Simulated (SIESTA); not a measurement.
## MgO2 under changes of volume

One of the cells (10.598 Å³/atom); the others are scaled copies at fixed shape and fractional positions:

```xyz
3
Lattice="1.6154 0.9326 3.5171 -1.6154 0.9326 3.5171 0.0000 -1.8653 3.5171" Properties=species:S:1:pos:R:3 pbc="T T T"
Mg    0.0000    0.0000    0.0000
O     0.0000    0.0000    6.0271
O     0.0000    0.0000    4.5243
```

The cell comes from a database or a generator and needn't be the stable form of this composition.

- Program: SIESTA 5.4.2
- Functional: PBEsol
- Potentials or basis: PseudoDojo 0.4 standard (PBEsol files)
- Basis: DZP (energy shift 0.003 Ry; two zetas on semicore shells)
- Grid cutoff: 800 Ry
- Energy shift: 0.003 Ry
- k mesh: 10 × 10 × 10
- Occupations: fermi-dirac, width 0.05 eV
- Spin: no spin polarisation

| volume (Å³/atom) | energy over the lowest point (meV/atom) | pressure (GPa) | gap on the mesh (eV) | largest force (eV/Å) |
| --- | --- | --- | --- | --- |
| 9.766 | 9.85 | 7.0 | 2.50 | 0.200 |
| 9.974 | ? | ? | ? | ? |
| 10.182 | 0.00 | 0.8 | 2.23 | 0.012 |
| 10.598 | 4.97 | -4.4 | 1.99 | 0.191 |
| 10.805 | 12.35 | -6.6 | 1.88 | 0.274 |
| 11.013 | 22.27 | -8.6 | 1.77 | 0.351 |

**Question.** What does the run at 9.974 Å³/atom give?

**Answer.** Energy over the lowest point 2.90 meV/atom; pressure 3.7 GPa; gap on the mesh 2.36 eV; largest force 0.091 eV/Å.

Worked out: A Birch-Murnaghan fit of order 3 (a polynomial in V^(-2/3)) to the other rows has its minimum at 10.24 Å³/atom with B0 = V·E''(V) = 137 GPa and B' = 3.9 at fixed shape and positions, which overstates the stiffness. It gives 2.86 meV/atom at 9.974 Å³/atom, against the run's 2.90, and -dE/dV = 3.8 GPa, against 3.7. A straight line through the other rows of the gap, of slope -6.06 eV per unit of ln V (its deformation potential), gives 2.36 eV, against the run's 2.36.

Energies are extrapolated to zero smearing.

Caveats: the basis of atomic orbitals isn't converged, which shifts pressures, moduli and gaps.

A mesh can miss the band edges.

Timing: 6 timed runs behind this (PBEsol single point; inputs of 3 atoms) took 49 to 56 s of wall time each (median 52 s), on one thread of Arm Neoverse V1. Launch command of the longest: `siesta < MgO2.fdf > MgO2.out 2>&1`. The hosts were shared with other jobs.
